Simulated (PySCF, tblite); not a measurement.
# C4H5BF2O2: geometry, infrared bands and NMR shifts

Wanted: the infrared bands and NMR shifts of C4H5BF2O2 (`CO/C(=C\C=O)B(F)F`), by calculation.

Programs: tblite 0.8.0 and PySCF 2.14.0, with density-fitted response routines of our own. Each step states its level of theory. These are calculated values for one molecule in the gas phase, unless marked as measured. Atoms count from 0, in the outputs and in this text.

**1. Starting geometry**

14 atoms, charge 0, multiplicity 1; geometry from: force field or distance geometry start.

Bonds of the start (Å): C0–O1 1.43, O1–C2 1.36, C2–C3 1.32, C3–C4 1.45, C4–O5 1.28, C2–B6 1.57, B6–F7 1.45, B6–F8 1.46, C0–H9 1.11, C0–H10 1.12, C0–H11 1.11, C3–H12 1.09, C4–H13 1.11.

**2. Geometry optimisation with GFN2-xTB**

The job: settings as JSON, then the geometry in Å.

```
{"job": {"kind": "relax", "xc": "GFN2-xTB", "basis": "xTB"}, "charge": 0, "multiplicity": 1}
C      1.888800    -0.728100     0.150300
O      0.639000    -0.779300    -0.545400
C     -0.548800    -0.348600    -0.032900
C     -0.984200     0.890100    -0.160000
C     -0.175800     1.881800    -0.833100
O     -0.595100     3.086900    -0.957100
B     -1.461500    -1.390200     0.711100
F     -2.249600    -0.868900     1.804800
F     -1.952300    -2.485300    -0.115700
H      2.672200    -1.158600    -0.507700
H      2.088700     0.366600     0.313100
H      1.822400    -1.228900     1.141200
H     -1.954100     1.126500     0.289800
H      0.809800     1.635600    -1.280700
```

Started as:

```bash
> OMP_NUM_THREADS=1 python probes_run.py task.json out
```

This one command runs all jobs of the session in turn.

Standard output:

```text
step      E/eV     max force
  0    -814.25692    5.218
  1    -814.89183    5.684
  2    -815.28698    1.570
  3    -815.38141    1.302
  4    -815.45867    0.629
  5    -815.47622    0.375
  6    -815.48739    0.289
  7    -815.49551    0.327
  8    -815.50252    0.265
  9    -815.50766    0.184
 10    -815.51224    0.193
 11    -815.51719    0.251
 12    -815.52252    0.234
 13    -815.52698    0.186
 14    -815.53029    0.150
 15    -815.53341    0.174
 16    -815.53767    0.197
 17    -815.54359    0.252
 18    -815.55011    0.214
 19    -815.55588    0.184
 20    -815.56086    0.191
 21    -815.56586    0.190
 22    -815.57037    0.186
 23    -815.57364    0.176
 24    -815.57643    0.164
 25    -815.57975    0.174
 26    -815.58343    0.163
 27    -815.58652    0.143
 28    -815.58867    0.155
 29    -815.59077    0.203
 30    -815.59380    0.193
 31    -815.60152    0.274
 32    -815.60642    0.212
 33    -815.61267    0.241
 34    -815.61833    0.215
 35    -815.62409    0.165
 36    -815.62838    0.272
 37    -815.63109    0.241
 38    -815.63372    0.146
 39    -815.63636    0.113
 40    -815.63924    0.131
 41    -815.64507    0.264
 42    -815.65123    0.351
 43    -815.65721    0.320
 44    -815.66290    0.280
 45    -815.66846    0.246
 46    -815.67349    0.184
 47    -815.68034    0.331
 48    -815.68659    0.219
 49    -815.69179    0.184
 50    -815.69687    0.211
 51    -815.70016    0.185
 52    -815.70321    0.180
 53    -815.70743    0.151
 54    -815.71366    0.206
 55    -815.71856    0.210
 56    -815.72565    0.199
 57    -815.73289    0.329
 58    -815.74464    0.310
 59    -815.75353    0.336
 60    -815.76825    0.296
 61    -815.77857    0.224
 62    -815.79005    0.289
 63    -815.79735    0.393
 64    -815.80039    0.342
 65    -815.80617    0.154
 66    -815.80879    0.173
 67    -815.81134    0.117
 68    -815.81403    0.150
 69    -815.81706    0.174
 70    -815.82424    0.215
 71    -815.83511    0.358
 72    -815.84804    0.326
 73    -815.86371    0.341
 74    -815.87734    0.263
 75    -815.88033    0.817
 76    -815.87511    0.337
 77    -815.88974    0.161
 78    -815.89163    0.312
 79    -815.89360    0.325
 80    -815.89668    0.207
 81    -815.89840    0.165
 82    -815.90125    0.144
 83    -815.90280    0.079
 84    -815.90365    0.074
 85    -815.90406    0.120
 86    -815.90474    0.119
 87    -815.90549    0.076
 88    -815.90772    0.103
 89    -815.90875    0.109
 90    -815.91131    0.122
 91    -815.91402    0.149
 92    -815.91467    0.351
 93    -815.92036    0.319
 94    -815.92340    0.271
 95    -815.92271    0.334
 96    -815.92832    0.196
 97    -815.93002    0.193
 98    -815.93176    0.237
 99    -815.93511    0.139
100    -815.93681    0.125
101    -815.94437    0.285
102    -815.94723    0.281
103    -815.95068    0.183
104    -815.95282    0.128
105    -815.95549    0.152
106    -815.95848    0.144
107    -815.96061    0.126
108    -815.96124    0.158
109    -815.96283    0.072
110    -815.96333    0.062
111    -815.96413    0.058
112    -815.96477    0.067
113    -815.96584    0.078
114    -815.96688    0.072
115    -815.96800    0.077
116    -815.96903    0.088
117    -815.97021    0.102
118    -815.97131    0.088
119    -815.97207    0.077
120    -815.97244    0.083
121    -815.97277    0.075
122    -815.97318    0.068
123    -815.97424    0.061
124    -815.97490    0.067
125    -815.97559    0.051
126    -815.97589    0.028
127    -815.97602    0.029
128    -815.97608    0.020
129    -815.97613    0.015
130    -815.97618    0.017
131    -815.97624    0.020
132    -815.97632    0.021
133    -815.97642    0.020
134    -815.97652    0.021
135    -815.97660    0.021
136    -815.97666    0.020
137    -815.97671    0.021
138    -815.97676    0.020
139    -815.97681    0.018
140    -815.97687    0.018
141    -815.97695    0.019
142    -815.97704    0.019
143    -815.97710    0.015
144    -815.97713    0.010
145    -815.97715    0.012
146    -815.97716    0.012
147    -815.97718    0.012
148    -815.97722    0.015
149    -815.97732    0.023
150    -815.97750    0.034
151    -815.97774    0.057
152    -815.97802    0.055
153    -815.97826    0.022
154    -815.97832    0.043
155    -815.97835    0.012
156    -815.97837    0.008
```

Step by step: (not every step is listed)

```csv
step,energy from step 0 (eV),largest force (eV/Å)
0,0.0000,5.2182
1,-0.6349,5.6839
2,-1.0301,1.5701
3,-1.1245,1.3019
4,-1.2017,0.6293
5,-1.2193,0.3753
6,-1.2305,0.2888
7,-1.2386,0.3272
8,-1.2456,0.2650
22,-1.3134,0.1864
36,-1.3715,0.2719
50,-1.4399,0.2113
64,-1.5435,0.3420
78,-1.6347,0.3119
92,-1.6577,0.3511
106,-1.7016,0.1438
120,-1.7155,0.0830
134,-1.7196,0.0210
148,-1.7203,0.0151
151,-1.7208,0.0565
152,-1.7211,0.0553
153,-1.7213,0.0222
154,-1.7214,0.0434
155,-1.7214,0.0124
156,-1.7215,0.0077
```

Close pairs (by a distance rule), those that changed most:

```csv
bond,before (Å),after (Å),change (Å)
B6–F8,1.457,1.318,-0.140
B6–F7,1.445,1.315,-0.130
C4–O5,1.282,1.207,-0.075
C2–C3,1.319,1.362,+0.043
C0–H10,1.125,1.092,-0.032
C0–H9,1.110,1.088,-0.022
C0–H11,1.112,1.092,-0.020
C0–O1,1.431,1.414,-0.017
```

The final coordinates are the input of the step that follows.

**3. Harmonic vibrations with GFN2-xTB**

The job: settings as JSON, then the geometry in Å.

```
{"job": {"kind": "ir", "xc": "GFN2-xTB", "basis": "xTB"}, "charge": 0, "multiplicity": 1}
C      1.716434    -1.208711     0.069124
O      0.956183    -0.072052    -0.290296
C     -0.332535     0.023061     0.100270
C     -1.036040     1.130124    -0.265165
C     -0.486225     2.222401    -1.053084
O     -1.105832     3.205261    -1.380473
B     -1.085775    -1.060259     0.955688
F     -2.349318    -0.885755     1.275680
F     -0.572034    -2.182490     1.416804
H      2.701256    -1.045822    -0.364839
H      1.805275    -1.304813     1.153572
H      1.284030    -2.125002    -0.339298
H     -2.067029     1.218284     0.039663
H      0.570931     2.085298    -1.339811
```

Standard output:

```text
mode    cm-1     km/mol
  1      28.6      0.84
  2      90.7      1.15
  3     123.1      3.85
  4     138.5     17.58
  5     161.0      0.85
  6     193.5      0.97
  7     212.3      1.19
  8     295.5      3.46
  9     327.4      7.26
 10     386.5     50.02
 11     429.7     15.06
 12     463.8      1.29
 13     594.2     30.79
 14     609.4     41.13
 15     775.8      0.92
 16     823.8      7.01
 17     924.9      7.43
 18     997.6     19.77
 19    1106.7    174.66
 20    1112.2      1.34
 21    1142.0     70.08
 22    1171.3    120.73
 23    1232.8    211.75
 24    1286.4    271.97
 25    1335.9    452.37
 26    1373.1     91.43
 27    1405.3     24.97
 28    1461.9     11.49
 29    1468.4      7.78
 30    1561.0    141.32
 31    1724.9    368.27
 32    2814.4     79.36
 33    2969.4     20.88
 34    2979.2     26.19
 35    3035.3      5.33
 36    3109.4      2.33
```

The strongest bands and the atoms that carry them (share of the mass-weighted mode):

```csv
cm⁻¹,km/mol,atoms
1107,174.7,"O1 31 %, C3 25 %, C4 19 %, C0 16 %"
1171,120.7,"H12 23 %, H9 18 %, O1 12 %"
1233,211.8,"H12 37 %, B6 33 %"
1286,272.0,"B6 72 %, F7 16 %"
1336,452.4,"C2 32 %, B6 22 %, H13 21 %"
1373,91.4,"H13 59 %, C2 12 %"
1561,141.3,"C3 50 %, C2 44 %"
1725,368.3,"C4 59 %, O5 39 %"
```

**4. Chemical shifts: PBE0/pcSseg-1**

The job, as its differences from that of step 3:

```diff
@@ -1,2 +1,2 @@
-{"job": {"kind": "ir", "xc": "GFN2-xTB", "basis": "xTB"}, "charge": 0, "multiplicity": 1}
+{"job": {"kind": "nmr", "xc": "PBE0", "basis": "pcSseg-1"}, "charge": 0, "multiplicity": 1}
 C      1.716434    -1.208711     0.069124
```

Method: GIAO PBE0/pcSseg-1 NMR shielding, non-relativistic, gas phase.

Standard output:

```text
coarse grid: 12880 points
cycle   1  E = -529.6007356159  dE =  1.426e+00  |g| = 1.041e+00  |ddm| = 3.387e+00
cycle   2  E = -527.3475019816  dE =  2.253e+00  |g| = 2.728e+00  |ddm| = 2.684e+00
cycle   3  E = -529.6325882649  dE = -2.285e+00  |g| = 8.345e-01  |ddm| = 2.603e+00
cycle   4  E = -529.7949907617  dE = -1.624e-01  |g| = 1.680e-01  |ddm| = 7.256e-01
cycle   5  E = -529.7985685085  dE = -3.578e-03  |g| = 1.580e-01  |ddm| = 3.102e-01
cycle   6  E = -529.8035120559  dE = -4.944e-03  |g| = 4.508e-02  |ddm| = 1.554e-01
cycle   7  E = -529.8039645140  dE = -4.525e-04  |g| = 1.235e-02  |ddm| = 4.416e-02
cycle   8  E = -529.8039863258  dE = -2.181e-05  |g| = 5.699e-03  |ddm| = 1.277e-02
cycle   9  E = -529.8039947225  dE = -8.397e-06  |g| = 1.366e-03  |ddm| = 7.326e-03
final grid: 128528 points
cycle  10  E = -529.8865918430  dE = -4.883e-05  |g| = 1.300e-02  |ddm| = 2.642e-02
cycle  11  E = -529.8865176189  dE =  7.422e-05  |g| = 2.382e-02  |ddm| = 2.731e-02
cycle  12  E = -529.8866220074  dE = -1.044e-04  |g| = 2.710e-03  |ddm| = 2.023e-02
cycle  13  E = -529.8866233748  dE = -1.367e-06  |g| = 5.063e-04  |ddm| = 2.216e-03
cycle  14  E = -529.8866234105  dE = -3.575e-08  |g| = 2.222e-04  |ddm| = 5.329e-04
cycle  15  E = -529.8866234203  dE = -9.822e-09  |g| = 7.063e-05  |ddm| = 2.418e-04
cycle  16  E = -529.8866234216  dE = -1.253e-09  |g| = 1.646e-05  |ddm| = 7.491e-05
cycle  17  E = -529.8866234217  dE = -6.503e-11  |g| = 5.060e-06  |ddm| = 1.553e-05
converged SCF energy = -529.8866234217

GIAO shielding tensors (ppm)
atom      isotropic    diamagn.    paramagn.     s11        s22        s33       span
  0 C      125.751     245.012    -119.260     98.336    100.133    178.785     80.449
  1 O      225.352     398.451    -173.099    108.581    245.170    322.305    213.725
  2 C       18.780     256.421    -237.641    -75.560     26.120    105.780    181.341
  3 C       52.756     257.900    -205.144    -55.265     76.471    137.062    192.327
  4 C       -6.481     248.724    -255.205    -92.835    -34.969    108.362    201.197
  5 O     -403.002     393.760    -796.761  -1174.258   -426.346    391.598   1565.856
  6 B       77.616     195.434    -117.817     68.515     81.136     83.198     14.683
  7 F      251.011     467.667    -216.656     86.882    302.365    363.787    276.905
  8 F      241.421     468.547    -227.126     90.924    263.534    369.804    278.880
  9 H       27.541      28.429      -0.888     23.711     26.000     32.911      9.199
 10 H       27.562      29.424      -1.861     24.335     26.178     32.173      7.838
 11 H       27.589      29.432      -1.843     24.394     26.179     32.195      7.801
 12 H       25.571      32.299      -6.728     22.253     24.068     30.391      8.138
 13 H       21.050      29.557      -8.507     18.158     20.593     24.400      6.242
```

It took 99 s on 1 thread of Intel Xeon at 2.50GHz, shared host; peak memory 0.86 GiB.

Shifts follow as δ = σ(reference) − σ, with reference shieldings (ppm) from runs at the same level and on the same kind of geometry: 1H TMS 31.72, 13C TMS 186.9, 19F CFCl3 170.9, 17O H2O 336.1, 11B BF3·OEt2 100.1. The references are single molecules in the gas phase, so shifts against H2O, NH3 or PH3 are not on the usual liquid scales. Atoms listed in one row are averaged.

```csv
atoms,environment,σ (ppm),δ (ppm),δ scaled to CDCl3
C4,aldehyde carbonyl carbon,-6.5,193.4,186.8
C2,alkene carbon bearing oxygen,18.8,168.1,162.2
C3,β carbon of an enol-ether or enamine type C=C,52.8,134.2,129.0
C0,methyl carbon bonded to O,125.8,61.2,57.8
H13,hydrogen on an aldehyde carbonyl carbon,21.05,10.67,10.16
H12,hydrogen on a β carbon of an enol-ether or enamine type C=C,25.57,6.15,5.90
"H9, H10, H11",hydrogen on a methyl carbon bonded to O,27.56,4.15,4.02
O5,aldehyde oxygen,-403.0,739.1,–
O1,ether oxygen,225.4,110.7,–
B6,"boron bonded to C, 2 F",77.6,22.5,–
"F7, F8",fluorine bonded to B,246.2,-75.3,–
```

The scaled column applies a straight-line fit of computed shieldings to shifts measured in CDCl3, and one for carbons that bear F (root-mean-square error 0.16 ppm for H, 1.9 ppm for C).

Charges from the same density, by scheme (e):

```csv
atoms,Mulliken,IAO,Hirshfeld,ESP fit
C0,-0.04,-0.21,-0.03,-0.30
O1,-0.47,-0.31,-0.09,-0.11
C2,0.04,0.05,0.01,-0.05
C3,-0.27,-0.21,-0.07,-0.43
C4,0.30,0.24,0.11,0.62
O5,-0.36,-0.39,-0.23,-0.48
B6,0.75,0.69,0.31,0.77
"F7, F8",-0.27,-0.30,-0.12,-0.30
```

Mayer bond orders: C0–O1 0.88, O1–C2 1.05, C2–C3 1.63, C3–C4 1.07, C4–O5 1.95, C2–B6 0.93, B6–F7 1.13, B6–F8 1.11.

Orbitals, density, ELF and potential are computed afterwards from the orbital file.

Frontier orbitals at PBE0/pcSseg-1, with the share of their density that lies nearest to each atom:

```csv
orbital,energy (eV),lies on
HOMO,-7.38,O5 67 %; H13 14 %; C3 9 %
LUMO,-2.65,"C2 20 %; B6 20 %; C3, C4 about 14 % each"
```

ELF in a plane through or near 12 of the atoms.

Values, 10 rows by 14 columns:
```
0.00 0.00 0.00 0.00 0.00 0.00 0.00 0.00 0.00 0.00 0.00 0.00 0.00 0.00
0.00 0.00 0.00 0.00 0.00 0.00 0.00 0.00 0.00 0.00 0.00 0.00 0.00 0.00
0.00 0.00 0.00 0.01 0.89 0.93 0.00 0.00 0.05 0.32 0.00 0.00 0.00 0.00
0.00 0.00 0.00 0.12 0.99 0.99 0.18 0.41 0.58 1.00 0.05 0.59 0.08 0.00
0.00 0.00 0.00 0.03 0.48 0.32 0.29 0.69 0.05 0.21 0.80 0.52 0.37 0.00
0.00 0.00 0.00 0.01 0.05 0.04 0.50 0.79 0.50 0.66 0.10 0.81 0.17 0.00
0.00 0.00 0.00 0.06 0.83 0.78 0.72 0.41 0.25 1.00 0.61 0.00 0.00 0.00
0.00 0.00 0.00 0.03 0.59 0.59 0.69 0.68 0.45 0.07 0.01 0.00 0.00 0.00
0.00 0.00 0.00 0.00 0.01 0.00 0.57 0.67 0.15 0.00 0.00 0.00 0.00 0.00
0.00 0.00 0.00 0.00 0.00 0.00 0.00 0.00 0.00 0.00 0.00 0.00 0.00 0.00
```
The map spans 12.4 Å across and 10.8 Å up, centred on the molecule. Atoms in the plane (x, y in Å): C0 (-1.8, 1.0), O1 (-0.4, 0.9), C2 (0.1, -0.3), C3 (1.5, -0.4), C4 (2.4, 0.8), O5 (3.6, 0.7), B6 (-0.6, -1.7), F7 (0.0, -2.8), F8 (-1.9, -1.8), H9 (-2.1, 2.1), H12 (2.0, -1.3), H13 (1.8, 1.8).

On the surface of density 0.002 e/bohr³ the electrostatic potential runs from -1.73 V near O5 to 2.15 V near B6.

**5. What came out**

| quantity | value |
| --- | --- |
| strongest single infrared mode (GFN2-xTB) | 1336 cm⁻¹, 452 km/mol |
| zero-point energy (GFN2-xTB) | 57.0 kcal/mol |
| 13C shifts against TMS (PBE0/pcSseg-1) | 193.4, 168.1, 134.2, 61.2 ppm |
| 1H shifts against TMS (PBE0/pcSseg-1) | 10.67, 6.15, 4.15 ppm |
| 17O shifts against H2O (PBE0/pcSseg-1) | 739.1, 110.7 ppm |
| 11B shifts against BF3·OEt2 (PBE0/pcSseg-1) | 22.5 ppm |
| 19F shifts against CFCl3 (PBE0/pcSseg-1) | -75.3 ppm |
| surface potential, least and greatest | -1.73 V and 2.15 V |

What this shows: The optimisation took 156 steps and gained 1.721 eV; among the bonded pairs, B6–F8 changed most, from 1.457 to 1.318 Å. All 36 modes are real, so the xTB geometry is a minimum. The strongest single mode, at 1336 cm⁻¹, has its largest shares on C2, B6 and H13 (the list is cut at 3 atoms). GFN2-xTB is a fitted tight-binding method: band positions and strengths are rough. Its intensities can rank the bands wrongly. C4 (aldehyde carbonyl carbon) lies farthest downfield among carbon, at 193.4 ppm; low-lying n→π* states of the double bond to the heteroatom give a large paramagnetic term (-255 ppm). H13 (hydrogen on an aldehyde carbonyl carbon) lies farthest downfield among hydrogen, at 10.67 ppm; the C=O anisotropy and electron withdrawal place aldehyde protons far downfield. At PBE0/pcSseg-1: The largest span, 1566 ppm, is at O5, where the paramagnetic term is -797 ppm. At PBE0/pcSseg-1, counted by nearest atom on the grid, the HOMO lies on O5 67 %; H13 14 %, the LUMO on C2 20 %; B6 20 %.
